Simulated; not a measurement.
# Sr2CuO3: a trial structure relaxed, part 2 of 2

Aim: relax Sr2CuO3 from this start, ScCo3B2 type (P6/mmm, No. 191), and see where it ends.

DFT PBE, scalar-relativistic, plane waves, PAW. The steps go on from the part before.

## 4. Relaxing cell and atoms

File input.yaml:

```yaml
crystal:
  lattice:
    - [6.4410753975, 0.0, 0.0]
    - [-3.2205376987, 5.5781349219, 0.0]
    - [0.0, 0.0, 3.3422234095]
  atoms:
    - { symbol: Sr, position: [0.3333333333, 0.6666666667, 0.0] }
    - { symbol: Sr, position: [0.6666666667, 0.3333333333, 0.0] }
    - { symbol: Cu, position: [0.0, 0.0, 0.0] }
    - { symbol: O, position: [0.5, 0.0, 0.5], spin: 0.5 }
    - { symbol: O, position: [0.5, 0.5, 0.5], spin: 0.5 }
    - { symbol: O, position: [0.0, 0.5, 0.5], spin: 0.5 }
basis:
  ecutwfc: 420
kpoints:
  mp_grid: { grid: [6, 6, 12] }
hamiltonian:
  xc: pbe
scf:
  occupations: { method: gaussian, width: 0.1 }
output:
  forces: true
  stress: true
  eigenvalues: true
  populations: true
magnetization:
  spin_polarized: true
relax:
  adjacent_minimum: "off"
  f_tol: 0.01
  max_steps: 80
  cell: { stress_tol: 0.05 }
```

The run is started by

```console
$ dft run input.yaml --threads 1 --pin off --max-ram 2560MiB --backend cpu --events-out ev --progress --plain --runs-dir out
```

Standard output, cut to the lines that bear on the results:

```text
Warning: RAYON_NUM_THREADS=1 ignored (pool sized by the plan → 1); use --threads N
[...]
Pseudopotentials: kind: paw
Pseudopotential: Sr, paw, valence charge 10, recommended cutoff 420 eV (normal), Sr.paw
Pseudopotential: Cu, paw, valence charge 19, recommended cutoff 420 eV (normal), Cu.paw
Pseudopotential: O, paw, valence charge 6, recommended cutoff 420 eV (normal), O.paw
Functional definition: PBE
[...]
Crystal: 6 atoms, lattice volume = 120.083 Å³
Basis set: ecut = 420 eV, 2351 PW (Γ), exchange–correlation on 90×90×48 points (8 copies of the dense FFT grid, shifted against one another)
Bands: 36, of which v1, the nominal top of the filled ones, is band 29 counted from 1 (28 counted from 0)
Symmetry: 24 space group operations
Space group: P6/mmm (ITA 191), of the structure as read, at distance tolerance 4.9e-5 Å
[...]
  F+E_penalty+E_count = -15415.24794024 eV   max|allowed force component| = 1.807e-18 eV/Å   (the final SCF, on the basis selected at the relaxed cell)
  cell:  # Å, volume = 120.0834 Å³
    - [6.441075397485017, -2.8867807269329054e-11, 0.0]
    - [-3.220537698717509, 5.5781349219274095, 0.0]
    - [0.0, 0.0, 3.3422234095]
  atoms:
    - { symbol: Sr, position: [0.3333333333333333, 0.6666666666666669, 0.0] }
    - { symbol: Sr, position: [0.6666666666666667, 0.3333333333333333, 0.0] }
    - { symbol: Cu, position: [0.0, 0.0, 0.0] }
    - { symbol: O, position: [0.49999999999999994, 0.0, 0.5000000000000001] }
    - { symbol: O, position: [0.5, 0.5, 0.5000000000000001] }
    - { symbol: O, position: [0.0, 0.5000000000000001, 0.5000000000000001] }
--- Löwdin populations: 6 sites ---
  site symbol       q [e]    m [muB]
     0     Sr      8.3088    -0.0089
     1     Sr      8.3088    -0.0089
     2     Cu     18.6755    -0.0656
     3      O      7.0266     0.4928
     4      O      7.0266     0.4928
     5      O      7.0266     0.4928
  spilling = 0.011002 (of n_electrons = 57.000000)
```

Run time: 66 s. Hardware: 1 thread of Arm Neoverse V2, shared host; peak memory 0.59 GiB.

Relaxation path:

```
step  energy from step 1 (eV/cell)  largest force component (eV/Å)  pressure (GPa)  volume (Å³)
   1                        0.0000                          0.0000           -0.01       120.08
   2                        0.0000                          0.0000           -0.01       120.08
```

Step 1 is the start. Step 2 repeats the geometry before it on a plane-wave basis chosen anew for that cell, so its energy need not be comparable with the rows above.

|  | before | after | change |
| --- | --- | --- | --- |
| a (Å) | 6.441 | 6.441 | 0.0 % |
| b (Å) | 6.441 | 6.441 | 0.0 % |
| c (Å) | 3.342 | 3.342 | 0.0 % |
| volume (Å³/atom) | 20.01 | 20.01 | 0.0 % |
| shortest distance (Å) | 2.500 | 2.500 | 0.0 % |
| space group (0.01 Å) | P6/mmm | P6/mmm | same |

Forces and stress were held to the start's 24 operations: a distortion of lower symmetry was not tested.

Per atom:

| atom | moment in the atom's sphere (μB) | Löwdin electrons |
| --- | --- | --- |
| Sr1 | -0.01 | 8.31 |
| Sr2 | -0.01 | 8.31 |
| Cu3 | -0.02 | 18.68 |
| O4 | 0.46 | 7.03 |
| O5 | 0.46 | 7.03 |
| O6 | 0.46 | 7.03 |

The Löwdin counts miss 0.63 of the 57 electrons, which the atomic orbitals do not span, so they are no charges.

## 5. Variant: hubbard.sites [{species: Cu, l: d, u_eff: 2.0}], hubbard.double_counting amf, occupations.method tetrahedron_uncorrected, width left out

Changes to input.yaml since step 4:

```diff
@@ -18,15 +18,10 @@
   xc: pbe
+  hubbard: { sites: [{ species: Cu, l: d, u_eff: 2.0 }], double_counting: amf }
 scf:
-  occupations: { method: gaussian, width: 0.1 }
+  occupations: { method: tetrahedron_uncorrected }
 output:
   forces: true
+  eigenvalues: true
   stress: true
-  eigenvalues: true
-  populations: true
 magnetization:
   spin_polarized: true
-relax:
-  adjacent_minimum: "off"
-  f_tol: 0.01
-  max_steps: 80
-  cell: { stress_tol: 0.05 }
```

The run is started by

```console
$ dft run input.yaml --threads 1 --pin off --max-ram 2560MiB --backend cpu --events-out ev --progress --plain --runs-dir out
```

Standard output:

```text
Warning: RAYON_NUM_THREADS=1 ignored (pool sized by the plan → 1); use --threads N
Sr: projections on atomic orbitals take those of the free atom [Ar 3d10] 4s2 4p6 5s2, of charge +0.00 (hamiltonian.pseudopotentials.projection_atoms); the dataset's partial waves leave at most 2.8e-6 of an orbital's norm unspanned inside its sphere
Cu: projections on atomic orbitals take those of the free atom [Ne] 3s2 3p6 3d10 4s1, of charge +0.00 (hamiltonian.pseudopotentials.projection_atoms); the dataset's partial waves leave at most 2.0e-6 of an orbital's norm unspanned inside its sphere
O: projections on atomic orbitals take those of the free atom [He] 2s2 2p4, of charge +0.00 (hamiltonian.pseudopotentials.projection_atoms); the dataset's partial waves leave at most 1.9e-8 of an orbital's norm unspanned inside its sphere
[... 10 set-up lines as earlier in the session ...]
Crystal: 6 atoms, lattice volume = 120.083 Å³
Basis set: ecut = 420 eV, 2351 PW (Γ), exchange–correlation on 90×90×48 points (8 copies of the dense FFT grid, shifted against one another)
Bands: 36, of which v1, the nominal top of the filled ones, is band 29 counted from 1 (28 counted from 0)
[... 2 set-up lines as earlier in the session ...]
Magnetic group: BNS 191.233 (UNI 1463), of the structure as read, at distance tolerance 4.9e-5 Å
k-points: 49 of 432
[... 7 set-up lines as earlier in the session ...]
Initial density: superposition of atomic densities (chi_scale 0.1, normalization cell, long waves kept (reshape's long-wave potential 0.05 eV rms))
Starting moments: Σ|m| = 1.5 μB on 3 of 6 sites
[... 2 set-up lines as earlier in the session ...]
SCF iter   1: F=—  HF=-15418.225857 eV  |F-HF|=—  |Δ(HF+E_count)|=         —  Δρ=4.13e-2 (↑3.94e-2 ↓4.13e-2)  dr2=8.39e0  dr2_m=1.71e-1  M=1.042 μB ∫|m|=1.340 μB  β_m=0.30  ethr=3.10e-3  ⟨swp⟩=9.8  Hψ=19050  notcnv=0
preconditioner: auto → Kerker (q_TF=auto, 2.410 Å⁻¹)  [metal: no gap  n_scr=32 (ndim 8)  ℏωp=22.7 eV  f_vac=0.000]
spin=Collinear: Kerker preconditioning applied to the charge; magnetization (m = ρ↑ − ρ↓) channel mixes plain (no charge-response kernel on spin).
SCF iter   2: F=—  HF=-15417.148027 eV  |F-HF|=—  |Δ(HF+E_count)|=    1.08e0  Δρ=4.10e-2 (↑1.96e-2 ↓4.10e-2)  dr2=8.07e0  dr2_m=4.24e-1  M=1.016 μB ∫|m|=1.307 μB  β_m=0.30  ethr=3.10e-3  ⟨swp⟩=2.6  Hψ=6187  notcnv=0  defer=249
SCF iter   3: F=—  HF=-15416.686206 eV  |F-HF|=—  |Δ(HF+E_count)|=   4.62e-1  Δρ=2.90e-2 (↑1.99e-2 ↓2.90e-2)  dr2=3.83e0  dr2_m=7.51e-2  M=1.018 μB ∫|m|=1.297 μB  β_m=0.30  ethr=3.10e-3  ⟨swp⟩=2.3  Hψ=4628  notcnv=0  defer=249
SCF iter   4: F=—  HF=-15415.646419 eV  |F-HF|=—  |Δ(HF+E_count)|=    1.04e0  Δρ=1.50e-2 (↑9.08e-3 ↓1.50e-2)  dr2=2.04e0  dr2_m=3.99e-2  M=1.050 μB ∫|m|=1.321 μB  β_m=0.30  ethr=3.10e-3  ⟨swp⟩=3.8  Hψ=7531  notcnv=0  defer=251
SCF iter   5: F=—  HF=-15415.184802 eV  |F-HF|=—  |Δ(HF+E_count)|=   4.62e-1  Δρ=1.10e-2 (↑1.10e-2 ↓8.54e-3)  dr2=1.88e-1  dr2_m=3.26e-2  M=1.182 μB ∫|m|=1.427 μB  β_m=1.00  ethr=3.10e-3  ⟨swp⟩=3.8  Hψ=6232  notcnv=0  defer=253
SCF iter   6: F=—  HF=-15415.218420 eV  |F-HF|=—  |Δ(HF+E_count)|=   3.36e-2  Δρ=5.08e-3 (↑4.95e-3 ↓5.08e-3)  dr2=1.16e-1  dr2_m=4.00e-3  M=1.195 μB ∫|m|=1.493 μB  β_m=1.00  ethr=3.29e-4  ⟨swp⟩=2.4  Hψ=5839  notcnv=0  defer=256
SCF iter   7: F=—  HF=-15415.212882 eV  |F-HF|=—  |Δ(HF+E_count)|=   5.54e-3  Δρ=3.58e-3 (↑2.59e-3 ↓3.58e-3)  dr2=3.07e-2  dr2_m=1.62e-3  M=1.256 μB ∫|m|=1.559 μB  β_m=1.00  ethr=2.04e-4  ⟨swp⟩=3.3  Hψ=5496  notcnv=0  defer=255
SCF iter   8: F=—  HF=-15415.216747 eV  |F-HF|=—  |Δ(HF+E_count)|=   3.87e-3  Δρ=1.86e-3 (↑1.25e-3 ↓1.86e-3)  dr2=6.05e-3  dr2_m=2.67e-4  M=1.255 μB ∫|m|=1.572 μB  β_m=1.00  ethr=5.38e-5  ⟨swp⟩=2.3  Hψ=4842  notcnv=0  defer=250
SCF iter   9: F=—  HF=-15415.223509 eV  |F-HF|=—  |Δ(HF+E_count)|=   6.76e-3  Δρ=1.46e-3 (↑1.20e-3 ↓1.46e-3)  dr2=7.24e-3  dr2_m=5.23e-5  M=1.248 μB ∫|m|=1.574 μB  β_m=0.30  ethr=1.06e-5  ⟨swp⟩=3.3  Hψ=7023  notcnv=0  defer=259
Mixer restart at iter 9: flushing history
spin-set hold released at iteration 9 (site moments contracting): the magnetisation degrees of freedom join the quasi-Newton model from the next iteration; the mixer history was flushed
SCF iter  10: F=—  HF=-15415.224198 eV  |F-HF|=—  |Δ(HF+E_count)|=   6.89e-4  Δρ=4.43e-4 (↑4.43e-4 ↓4.24e-4)  dr2=4.86e-4  dr2_m=8.00e-5  M=1.262 μB ∫|m|=1.585 μB  β_m=0.36  ethr=1.06e-5  ⟨swp⟩=2.1  Hψ=4927  notcnv=0  defer=261
SCF iter  11: F=—  HF=-15415.224960 eV  |F-HF|=—  |Δ(HF+E_count)|=   7.62e-4  Δρ=4.76e-4 (↑4.76e-4 ↓4.42e-4)  dr2=5.89e-4  dr2_m=8.36e-5  M=1.266 μB ∫|m|=1.589 μB  β_m=0.51  ethr=8.53e-7  ⟨swp⟩=2.3  Hψ=6511  notcnv=0  defer=260
SCF iter  12: F=—  HF=-15415.225728 eV  |F-HF|=—  |Δ(HF+E_count)|=   7.69e-4  Δρ=3.66e-4 (↑3.49e-4 ↓3.66e-4)  dr2=2.46e-4  dr2_m=7.24e-5  M=1.276 μB ∫|m|=1.600 μB  β_m=0.60  ethr=8.53e-7  ⟨swp⟩=3.2  Hψ=6678  notcnv=0  defer=260
SCF iter  13: F=—  HF=-15415.225790 eV  |F-HF|=—  |Δ(HF+E_count)|=   6.17e-5  Δρ=2.68e-4 (↑1.25e-4 ↓2.68e-4)  dr2=9.88e-5  dr2_m=3.41e-5  M=1.281 μB ∫|m|=1.606 μB  β_m=0.80  ethr=4.32e-7  ⟨swp⟩=2.3  Hψ=4958  notcnv=0  defer=260
SCF iter  14: F=—  HF=-15415.225804 eV  |F-HF|=—  |Δ(HF+E_count)|=   1.45e-5  Δρ=7.88e-5 (↑3.31e-5 ↓7.88e-5)  dr2=8.19e-6  dr2_m=1.31e-6  M=1.284 μB ∫|m|=1.610 μB  β_m=0.90  ethr=1.73e-7  ⟨swp⟩=2.9  Hψ=5708  notcnv=0  defer=260
SCF iter  15: F=—  HF=-15415.225809 eV  |F-HF|=—  |Δ(HF+E_count)|=   4.88e-6  Δρ=5.94e-5 (↑3.52e-5 ↓5.94e-5)  dr2=8.01e-6  dr2_m=2.46e-7  M=1.284 μB ∫|m|=1.611 μB  β_m=0.95  ethr=1.44e-8  ⟨swp⟩=2.3  Hψ=5519  notcnv=0  defer=260
SCF iter  16: F=—  HF=-15415.225808 eV  |F-HF|=—  |Δ(HF+E_count)|=   9.66e-7  Δρ=6.28e-6 (↑4.08e-6 ↓6.28e-6)  dr2=8.70e-8  dr2_m=6.47e-9  M=1.285 μB ∫|m|=1.611 μB  β_m=0.97  ethr=1.75e-10  ⟨swp⟩=10.6  Hψ=19402  notcnv=0
iter 17 did not close the SCF: its close was put off for a magnetic moment that had not settled (scf_convergence_deferred on its scf_iter line)
SCF iter  17: F=-15415.225808 eV  HF=-15415.225808 eV  |F-HF|=4.12e-9  |Δ(HF+E_count)|=   2.96e-8  Δρ=3.34e-6 (↑1.51e-6 ↓3.34e-6)  dr2=2.80e-8  dr2_m=3.88e-9  M=1.285 μB ∫|m|=1.611 μB  β_m=0.99  ethr=1.53e-10  ⟨swp⟩=3.0  Hψ=9510  notcnv=0
iter 18 met the thresholds in force, and the SCF goes on: an eigenvalue changes by 27.72 meV, over its tolerance of 10.00 meV (output.eigenvalues, Limitations)
SCF iter  18: F=-15415.225808 eV  HF=-15415.225808 eV  |F-HF|=4.92e-9  |Δ(HF+E_count)|=   1.00e-8  Δρ=2.03e-6 (↑8.66e-7 ↓2.03e-6)  dr2=8.68e-9  dr2_m=1.10e-9  M=1.285 μB ∫|m|=1.611 μB  β_m=0.99  ethr=4.91e-11  ⟨swp⟩=2.0  Hψ=10806  notcnv=0
SCF iter  19: F=-15415.225808 eV  HF=-15415.225808 eV  |F-HF|=8.00e-11  |Δ(HF+E_count)|=   1.53e-9  Δρ=4.16e-7 (↑1.69e-7 ↓4.16e-7)  dr2=2.69e-10  dr2_m=4.89e-11  M=1.285 μB ∫|m|=1.611 μB  ethr=1.52e-11  ⟨swp⟩=1.0  Hψ=9649  notcnv=0
SCF 1 converged in 19 iterations: F = -15415.225808 eV  dr2 = 2.69e-10
SCF converged after 19 iterations
an eigenvalue changed by more than its tolerance at an iteration that met the thresholds in force, so the SCF went on 1 time: the last check found none over its tolerance
Magnetization: 1.2846 μB (29.1423 up, 27.8577 down)
Absolute magnetization: 1.6106 μB (∫|ρ↑−ρ↓|, with the PAW one-centre terms)
Spin contamination: 0.0481 ħ² per cell (⟨S²⟩ above its minimum at these occupations)
Per-site moments (μB) at R_I (Å): [(-0.005534570823795137, 1.0312419165709927), (-0.005534570823795262, 1.0312419165709927), (-0.030742974696221944, 1.37866715641875), (0.44890795189414356, 1.0312419165709927), (0.4489079518941439, 1.031241916570993), (0.4489079518941434, 1.0312419165709927)]
Free energy (F): -15415.225808 eV
Harris-Foulkes:  -15415.225808 eV  (|F-HF|=8.00e-11)
Internal energy: -15415.225436 eV  (E = F + TS)
E sigma→0 (E₀):  -15415.225808 eV
Entropy (-TS):   -0.000372 eV (-0.062 meV/atom)
Fermi energy:    4.881095 eV
--- Per-component energies (eV) ---
  E_band       = -765.512750
  E_kinetic    = 1312.923218
  E_local      = -8117.918916  (includes V_loc(G=0)·N_el)
  E_nonlocal   = 962.812269
  E_hartree    = 3234.262372
  E_xc         = -652.957721
  E_vxc        = -715.424927  (∫ρ·V_xc dr)
  E_hubbard    = -0.000342  (on-site DFT+U / exact-exchange correction)
  E_vhub       = -0.000683  (the Hubbard potential's part of the band-sum identity)
  E_paw        = -7545.191755  (= ΣΔE_a)
  E_vpaw       = -676.435848  (= ΣTr[D̂ρ^β])
  E_aug_tail   = 0.007328  (compensation charges beyond the density's cutoff)
  E_ewald      = -4609.161890
  E_smearing   = -0.000372  (= −TS)
  E_closure    = 0.000000  (closes the sum)
  Σ components = -15415.225808   (vs F -15415.225808, Δ=0.00e0)
DFT+U double counting: amf (around mean field; hamiltonian.hubbard.double_counting)
--- Forces (eV/Å), atoms counted from 1 ---
  atom   1  Sr    -0.00000000    -0.00000000     0.00000000
  atom   2  Sr     0.00000000     0.00000000    -0.00000000
  atom   3  Cu     0.00000000     0.00000000     0.00000000
  atom   4  O      0.00000000     0.00000000     0.00000000
  atom   5  O     -0.00000000     0.00000000     0.00000000
  atom   6  O     -0.00000000     0.00000000     0.00000000
  max |Σ_I F_I| component: 1.73e-18 eV/Å
--- Stress (GPa, compression-positive) ---
       -0.046950      -0.000000       0.000000
       -0.000000      -0.046950       0.000000
        0.000000       0.000000       0.020236
  P = ⅓ Tr σ = -0.0246 GPa (-0.246 kbar)
--- Band table (eV; the first three rows and the last of 98) ---
  k-point 0 ↑: bands = ["-105.9226", "-63.3647", "-63.3509", "-63.3509", "-26.8761", "-26.8081", "-11.6660", "-11.6660", "-10.9466", "-8.9504", "-8.9504", "-8.5055", "-8.3619", "-7.9688", "-7.9688", "2.4841", "2.8749", "2.8749", "3.3344", "3.7835", "3.7835", "3.9090", "3.9090", "3.9257", "3.9257", "3.9262", "3.9890", "4.4623", "4.4623", "4.6618", "9.6611", "9.6611", "10.4269", "12.6782", "12.7060", "12.7060"]
  k-point 1 ↑: bands = ["-105.9226", "-63.3648", "-63.3509", "-63.3509", "-26.8681", "-26.8012", "-11.6246", "-11.6246", "-11.0435", "-8.9370", "-8.9370", "-8.4492", "-8.4336", "-8.0289", "-8.0289", "2.6170", "2.8811", "2.8811", "3.4043", "3.7759", "3.7759", "3.8713", "3.9038", "3.9038", "3.9224", "3.9224", "4.0004", "4.4026", "4.4026", "4.6360", "9.6741", "9.6741", "10.6211", "12.8194", "12.8194", "12.8665"]
  k-point 2 ↑: bands = ["-105.9226", "-63.3651", "-63.3509", "-63.3509", "-26.8463", "-26.7823", "-11.5042", "-11.5042", "-11.2853", "-8.9002", "-8.9002", "-8.6788", "-8.2576", "-8.2005", "-8.2005", "2.8869", "2.8869", "2.9699", "3.5714", "3.6848", "3.7512", "3.7512", "3.8999", "3.8999", "3.9148", "3.9148", "4.0321", "4.2568", "4.2568", "4.6675", "9.7034", "9.7034", "11.1345", "13.1173", "13.1173", "13.3830"]
  k-point 48 ↓: bands = ["-105.8824", "-63.3441", "-63.3056", "-63.3056", "-26.7361", "-26.7361", "-11.1514", "-11.1514", "-10.0677", "-9.1637", "-8.9450", "-8.9450", "-8.7164", "-8.1776", "-8.1776", "3.5083", "3.5083", "3.6705", "3.6705", "3.9000", "3.9280", "3.9280", "3.9352", "4.0368", "4.0604", "4.1601", "4.1601", "5.0497", "5.0497", "6.2553", "8.6402", "10.3609", "10.3609", "13.1711", "13.1711", "13.4067"]
Occupation matrices written to <dir>
```

Run time: 45 s. Hardware: 1 thread of Arm Neoverse V2, shared host; peak memory 0.68 GiB.

| run | ending | energy change | pressure (GPa) | gap (eV) | abs. moment (μB) | force (eV/Å) | cycles | time |
| --- | --- | --- | --- | --- | --- | --- | --- | --- |
| step 4 | converged | 0 | 0.0 | 0.00 | 1.63 | 0.00 | - | 66 s |
| variant | converged | +1.6 meV/atom (σ→0) (Hubbard term changed: no physical gain or loss) | 0.0 | 0.00 | 1.61 | 0.00 | 19 | 45 s |

Changing the Hubbard U, double counting of the Hubbard term and smearing moves the energy by +1.6 meV/atom (σ→0 values). The U term adds an energy of its own, so the shift says nothing about which run is better.

## 6. Results

The summary covers parts 1 to 2. Changes of volume or cell count from the first structure of part 1.

Formation energies count from the elements, computed with the same settings in runs not shown here.

| quantity | value |
| --- | --- |
| cell | a = 6.441 Å, b = 6.441 Å, c = 3.342 Å, α = 90.00°, β = 90.00°, γ = 120.00° |
| space group | P6/mmm (No. 191) |
| volume | 20.01 Å³/atom |
| gap on the mesh | none (metal) |
| formation energy from the elements | -1.119 eV/atom |
| largest moment | 0.46 μB |

What this shows: The space group stayed P6/mmm, and from the first guess the volume went from 16.78 to 20.01 Å³/atom. With -1.12 eV/atom it lies under the elements, which doesn't yet make it stable against other compounds of them.
